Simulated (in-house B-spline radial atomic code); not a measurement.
# Rf⁵³⁺: excited configurations

How much energy does it take to promote electrons of Rf⁵³⁺ to other shells? Each configuration is solved by itself and compared with the reference.

The numbers are computed with in-house B-spline radial atomic code version 1 (Dirac-Hartree-Fock, average of configuration, Fermi nucleus, basis-set limit), except any that are marked as measured or tabulated.

## Step 1: What is computed

```
element       : rutherfordium (Z = 104)
charge        : +53
electrons     : 51
configuration : [Kr] 4d10 4f5
Hamiltonian   : Dirac-Coulomb
nucleus       : Fermi, rms radius 5.953 fm
```

The outer shells:

[Kr] 4d10 4f5
```
[Kr] core
4d [↑↓][↑↓][↑↓][↑↓][↑↓]
4f [↑ ][↑ ][↑ ][↑ ][↑ ][  ][  ]
```

The boxes draw the filling by Hund's rule, which heavy ions in jj coupling don't follow; these runs average over all states of the configuration.

The configuration is taken from the isoelectronic series, and need not be the lowest at this charge.

Settings, as recorded:

```ini
Z = 104
electrons = 51.0
configuration = [Kr] 4d10 4f5
hamiltonian = dirac
method = hf
spin_polarised = False
nucleus = fermi
rms_radius = 5.953235317554127
mass_number = 267
atomic_mass = 267.121787
speed_of_light = 137.035999084
```

This reference run was done before. Its total energy is -36762.179031 hartree, and its levels are (the highest eight at most):

```csv
orbital,occupation,energy (eV),<r> (bohr)
3d5/2,6,-7588.05,0.1199
4s1/2,2,-4616.23,0.2515
4p1/2,2,-4403.66,0.2469
4p3/2,4,-3862.60,0.2796
4d3/2,4,-3534.67,0.2687
4d5/2,6,-3435.74,0.2776
4f5/2,2.14286,-3053.92,0.2513
4f7/2,2.85714,-3024.11,0.2552
```

## Step 2: Configuration [Kr] 4d9 4f5 5p1

Changes to the settings of step 1:

```diff
@@ -2,3 +2,3 @@
 electrons = 51.0
-configuration = [Kr] 4d10 4f5
+configuration = [Kr] 4d9 4f5 5p1
 hamiltonian = dirac
```

Results of the run (chosen fields of its result record, rounded):

```text
{
  "status": "converged",
  "scf [iteration, energy, orbital gradient]": [
    [1, -36563.9858289, 11.6],
    [2, -36711.0088234, 1.61],
    [3, -36716.2760042, 0.637],
    [4, -36717.121824, 0.253],
    [5, -36717.2745533, 0.0564],
    [6, -36717.2813604, 0.000871],
    [7, -36717.2813619, 9.95e-06],
    [8, -36717.2813619, 6.3e-08]
  ],
  "energy [hartree]": {"total": -36717.2813619, "kinetic": 49243.8942318, "nuclear": -93479.2833304, "coulomb": 7986.66036889, "exact_exchange": -468.552632178},
  "breit [hartree]": {"gaunt": 64.9012, "retardation": -6.636158, "frequency_dependence": -1.819488},
  "qed [hartree]": {"self_energy": 59.15255, "uehling": -18.20349, "wichmann_kroll": 1.094128},
  "recoil [hartree]": 0.04097451,
  "total_with_corrections [hartree]": -36618.7516388,
  "orbitals [hartree, bohr; first row names the columns]": [
    ["name", "occ", "eps", "<r>"],
    ["1s1/2", 2.0, -5905.368, 0.011244],
    ["2s1/2", 2.0, -1243.5108, 0.046227],
    ["2p1/2", 2.0, -1207.1311, 0.036671],
    ["2p3/2", 4.0, -942.49022, 0.048632],
    ["3s1/2", 2.0, -398.13053, 0.12067],
    ["3p1/2", 2.0, -381.51914, 0.11242],
    ["3p3/2", 4.0, -317.23278, 0.13309],
    ["3d3/2", 4.0, -292.06921, 0.1141],
    ["3d5/2", 6.0, -280.16857, 0.11995],
    ["4s1/2", 2.0, -170.52066, 0.25098],
    ["4p1/2", 2.0, -162.69239, 0.24639],
    ["4p3/2", 4.0, -142.70421, 0.27889],
    ["4d3/2", 3.6, -130.77585, 0.26777],
    ["4d5/2", 5.4, -127.11623, 0.27657],
    ["4f5/2", 2.1429, -113.12547, 0.25023],
    ["4f7/2", 2.8571, -112.0202, 0.25413],
    ["5p1/2", 0.33333, -87.923664, 0.44875],
    ["5p3/2", 0.66667, -80.149878, 0.49407]
  ],
  "sum_r [bohr^k]": {"-1": 899.2633, "1": 8.866415, "2": 2.349877},
  "energy_minus_base [hartree]": 44.8976693,
  "energy_minus_base_with_corrections [hartree]": 44.8904185
}
```

Wall time 1.3 s (1 thread, shared host).

energy_minus_base is the energy less that of the reference run.

## Step 3: Run with [Kr] 4d9 4f5 8g1

Changes to the settings of step 2:

```diff
@@ -2,3 +2,3 @@
 electrons = 51.0
-configuration = [Kr] 4d9 4f5 5p1
+configuration = [Kr] 4d9 4f5 8g1
 hamiltonian = dirac
```

From the record:

```text
{
  "status": "converged",
  "scf [iteration, energy, orbital gradient]": [
    [1, -36502.8000656, 11.6],
    [2, -36652.2292836, 1.61],
    [3, -36657.1276615, 0.644],
    [4, -36657.9295699, 0.259],
    [5, -36658.0785987, 0.0555],
    [6, -36658.0846741, 0.000795],
    [7, -36658.0846755, 1.12e-05],
    [8, -36658.0846755, 1.11e-07]
  ],
  "energy [hartree]": {"total": -36658.0846755, "kinetic": 49172.5330512, "nuclear": -93274.7176839, "coulomb": 7911.74227191, "exact_exchange": -467.642314593},
  "breit [hartree]": {"gaunt": 64.77672, "retardation": -6.616993, "frequency_dependence": -1.814074},
  "qed [hartree]": {"self_energy": 59.13575, "uehling": -18.20134, "wichmann_kroll": 1.093947},
  "recoil [hartree]": 0.04096587,
  "total_with_corrections [hartree]": -36559.669696,
  "orbitals [hartree, bohr; first row names the columns]": [
    ["name", "occ", "eps", "<r>"],
    ["1s1/2", 2.0, -5907.2714, 0.011244],
    ["2s1/2", 2.0, -1245.2292, 0.046224],
    ["2p1/2", 2.0, -1208.8801, 0.036668],
    ["2p3/2", 4.0, -944.19254, 0.048628],
    ["3s1/2", 2.0, -399.65831, 0.12064],
    ["3p1/2", 2.0, -383.05642, 0.1124],
    ["3p3/2", 4.0, -318.73431, 0.13305],
    ["3d3/2", 4.0, -293.61421, 0.11406],
    ["3d5/2", 6.0, -281.70258, 0.1199],
    ["4s1/2", 2.0, -171.84474, 0.25083],
    ["4p1/2", 2.0, -164.01553, 0.24622],
    ["4p3/2", 4.0, -143.98824, 0.27859],
    ["4d3/2", 3.6, -132.09318, 0.26738],
    ["4d5/2", 5.4, -128.42347, 0.27616],
    ["4f5/2", 2.1429, -114.4707, 0.24979],
    ["4f7/2", 2.8571, -113.36127, 0.25368],
    ["8g7/2", 0.44444, -23.556126, 1.529],
    ["8g9/2", 0.55556, -23.517704, 1.5321]
  ],
  "sum_r [bohr^k]": {"-1": 897.2963, "1": 9.909837, "2": 4.741983},
  "energy_minus_base [hartree]": 104.094356,
  "energy_minus_base_with_corrections [hartree]": 103.972361
}
```

Wall time 1.7 s (1 thread, shared host).

## Step 4: [Kr] 4d9 4f5 6s1

Changes to the settings of step 3:

```diff
@@ -2,3 +2,3 @@
 electrons = 51.0
-configuration = [Kr] 4d9 4f5 8g1
+configuration = [Kr] 4d9 4f5 6s1
 hamiltonian = dirac
```

From the record:

```text
{
  "status": "converged",
  "scf [iteration, energy, orbital gradient]": [
    [1, -36538.4008191, 11.6],
    [2, -36686.8249512, 1.6],
    [3, -36691.7674426, 0.641],
    [4, -36692.5736817, 0.257],
    [5, -36692.722711, 0.0556],
    [6, -36692.7288917, 0.000789],
    [7, -36692.728893, 1.09e-05],
    [8, -36692.728893, 1.12e-07]
  ],
  "energy [hartree]": {"total": -36692.728893, "kinetic": 49222.3599641, "nuclear": -93400.7178379, "coulomb": 7953.65161229, "exact_exchange": -468.022631533},
  "breit [hartree]": {"gaunt": 64.83324, "retardation": -6.624673, "frequency_dependence": -1.812985},
  "qed [hartree]": {"self_energy": 59.1904, "uehling": -18.21918, "wichmann_kroll": 1.094929},
  "recoil [hartree]": 0.04101644,
  "total_with_corrections [hartree]": -36594.2261456,
  "orbitals [hartree, bohr; first row names the columns]": [
    ["name", "occ", "eps", "<r>"],
    ["1s1/2", 2.0, -5906.2345, 0.011244],
    ["2s1/2", 2.0, -1244.2991, 0.046225],
    ["2p1/2", 2.0, -1207.9164, 0.03667],
    ["2p3/2", 4.0, -943.25409, 0.04863],
    ["3s1/2", 2.0, -398.82291, 0.12065],
    ["3p1/2", 2.0, -382.19746, 0.11242],
    ["3p3/2", 4.0, -317.89481, 0.13307],
    ["3d3/2", 4.0, -292.75519, 0.11408],
    ["3d5/2", 6.0, -280.84926, 0.11992],
    ["4s1/2", 2.0, -171.10305, 0.25085],
    ["4p1/2", 2.0, -163.25246, 0.2463],
    ["4p3/2", 4.0, -143.24236, 0.27871],
    ["4d3/2", 3.6, -131.33602, 0.26752],
    ["4d5/2", 5.4, -127.67109, 0.27632],
    ["4f5/2", 2.1429, -113.70311, 0.24996],
    ["4f7/2", 2.8571, -112.59589, 0.25386],
    ["6s1/2", 1.0, -58.181102, 0.70033]
  ],
  "sum_r [bohr^k]": {"-1": 898.5083, "1": 9.082671, "2": 2.635904},
  "energy_minus_base [hartree]": 69.4501382,
  "energy_minus_base_with_corrections [hartree]": 69.4159116
}
```

Wall time 1.2 s (1 thread, shared host).

## Step 5: [Kr] 4d9 4f5 8p1

Changes to the settings of step 4:

```diff
@@ -2,3 +2,3 @@
 electrons = 51.0
-configuration = [Kr] 4d9 4f5 6s1
+configuration = [Kr] 4d9 4f5 8p1
 hamiltonian = dirac
```

From the record:

```text
{
  "status": "converged",
  "scf [iteration, energy, orbital gradient]": [
    [1, -36507.460826, 11.6],
    [2, -36656.5245868, 1.61],
    [3, -36661.5094823, 0.643],
    [4, -36662.3221256, 0.258],
    [5, -36662.4721533, 0.0558],
    [6, -36662.4784024, 0.000794],
    [7, -36662.4784037, 1e-05],
    [8, -36662.4784037, 8.63e-08]
  ],
  "energy [hartree]": {"total": -36662.4784037, "kinetic": 49179.3580713, "nuclear": -93287.8076135, "coulomb": 7913.65252188, "exact_exchange": -467.681383434},
  "breit [hartree]": {"gaunt": 64.80021, "retardation": -6.620624, "frequency_dependence": -1.815226},
  "qed [hartree]": {"self_energy": 59.13931, "uehling": -18.2018, "wichmann_kroll": 1.093984},
  "recoil [hartree]": 0.04095729,
  "total_with_corrections [hartree]": -36564.0415896,
  "orbitals [hartree, bohr; first row names the columns]": [
    ["name", "occ", "eps", "<r>"],
    ["1s1/2", 2.0, -5907.1585, 0.011244],
    ["2s1/2", 2.0, -1245.1541, 0.046225],
    ["2p1/2", 2.0, -1208.7982, 0.036669],
    ["2p3/2", 4.0, -944.12072, 0.048629],
    ["3s1/2", 2.0, -399.62281, 0.12065],
    ["3p1/2", 2.0, -383.01853, 0.11241],
    ["3p3/2", 4.0, -318.70327, 0.13306],
    ["3d3/2", 4.0, -293.57515, 0.11407],
    ["3d5/2", 6.0, -281.66573, 0.11991],
    ["4s1/2", 2.0, -171.8289, 0.25082],
    ["4p1/2", 2.0, -163.99959, 0.24621],
    ["4p3/2", 4.0, -143.97187, 0.27858],
    ["4d3/2", 3.6, -132.07403, 0.26738],
    ["4d5/2", 5.4, -128.4044, 0.27616],
    ["4f5/2", 2.1429, -114.45162, 0.24979],
    ["4f7/2", 2.8571, -113.34239, 0.25368],
    ["8p1/2", 0.33333, -28.917824, 1.3856],
    ["8p3/2", 0.66667, -27.433889, 1.4614]
  ],
  "sum_r [bohr^k]": {"-1": 897.4222, "1": 9.815335, "2": 4.389546},
  "energy_minus_base [hartree]": 99.7006274,
  "energy_minus_base_with_corrections [hartree]": 99.6004676
}
```

It took 1.4 s on 1 thread, shared host.

## Step 6: Run with [Kr] 4d10 4f4 7p1

Changes to the settings of step 5:

```diff
@@ -2,3 +2,3 @@
 electrons = 51.0
-configuration = [Kr] 4d9 4f5 8p1
+configuration = [Kr] 4d10 4f4 7p1
 hamiltonian = dirac
```

From the record:

```text
{
  "status": "converged",
  "scf [iteration, energy, orbital gradient]": [
    [1, -36539.1542222, 10.5],
    [2, -36682.9954527, 1.42],
    [3, -36687.4716722, 0.571],
    [4, -36688.2108928, 0.229],
    [5, -36688.3502931, 0.0451],
    [6, -36688.3556967, 0.000636],
    [7, -36688.3556976, 1.18e-05],
    [8, -36688.3556976, 5.27e-08]
  ],
  "energy [hartree]": {"total": -36688.3556976, "kinetic": 49211.0480939, "nuclear": -93355.936953, "coulomb": 7927.1424832, "exact_exchange": -470.609321707},
  "breit [hartree]": {"gaunt": 64.91642, "retardation": -6.636655, "frequency_dependence": -1.816906},
  "qed [hartree]": {"self_energy": 59.14447, "uehling": -18.20121, "wichmann_kroll": 1.093956},
  "recoil [hartree]": 0.04100065,
  "total_with_corrections [hartree]": -36589.8146218,
  "orbitals [hartree, bohr; first row names the columns]": [
    ["name", "occ", "eps", "<r>"],
    ["1s1/2", 2.0, -5906.5025, 0.011244],
    ["2s1/2", 2.0, -1244.6611, 0.046231],
    ["2p1/2", 2.0, -1208.2569, 0.036674],
    ["2p3/2", 4.0, -943.65319, 0.048639],
    ["3s1/2", 2.0, -399.50008, 0.12067],
    ["3p1/2", 2.0, -382.86659, 0.11243],
    ["3p3/2", 4.0, -318.58789, 0.13309],
    ["3d3/2", 4.0, -293.41776, 0.11397],
    ["3d5/2", 6.0, -281.52531, 0.11979],
    ["4s1/2", 2.0, -171.75665, 0.25075],
    ["4p1/2", 2.0, -163.95537, 0.24614],
    ["4p3/2", 4.0, -143.90123, 0.27844],
    ["4d3/2", 4.0, -131.87646, 0.26742],
    ["4d5/2", 6.0, -128.19984, 0.27622],
    ["4f5/2", 1.7143, -114.39892, 0.24959],
    ["4f7/2", 2.2857, -113.28569, 0.25347],
    ["7p1/2", 0.33333, -39.231181, 1.0183],
    ["7p3/2", 0.66667, -36.898218, 1.0836]
  ],
  "sum_r [bohr^k]": {"-1": 898.0773, "1": 9.45959, "2": 3.35892},
  "energy_minus_base [hartree]": 73.8233336,
  "energy_minus_base_with_corrections [hartree]": 73.8274354
}
```

Run time: 1.3 s. Hardware: 1 thread, shared host.

## Step 7: Energies above the reference

| net move | configuration | energy above the reference (eV) | with Breit, QED, recoil (eV) | largest <r> (bohr) |
| --- | --- | --- | --- | --- |
| 4d → 5p | [Kr] 4d9 4f5 5p1 | 1221.73 | 1221.53 | 0.494 |
| 4d → 6s | [Kr] 4d9 4f5 6s1 | 1889.83 | 1888.90 | 0.700 |
| 4f → 7p | [Kr] 4d10 4f4 7p1 | 2008.84 | 2008.95 | 1.08 |
| 4d → 8p | [Kr] 4d9 4f5 8p1 | 2712.99 | 2710.27 | 1.46 |
| 4d → 8g | [Kr] 4d9 4f5 8g1 | 2832.55 | 2829.23 | 1.53 |

Quantum defects of the promoted electron, δ = n − ζ/√(−2ε) with ζ = 54 and ε its orbital energy in hartree:

| promotion | δ |
| --- | --- |
| 4d → 5p | 0.802 |
| 4d → 6s | 0.994 |
| 4f → 7p | 0.779 |
| 4d → 8p | 0.775 |
| 4d → 8g | 0.129 |

The energies run from 1221.73 eV (4d → 5p) to 2832.55 eV (4d → 8g). Of those tabulated, the defect is largest for 6s (0.99) and least for 8g (0.13); at this charge much of the defect is relativistic. These are averages over configurations, without correlation, not spectroscopic levels.
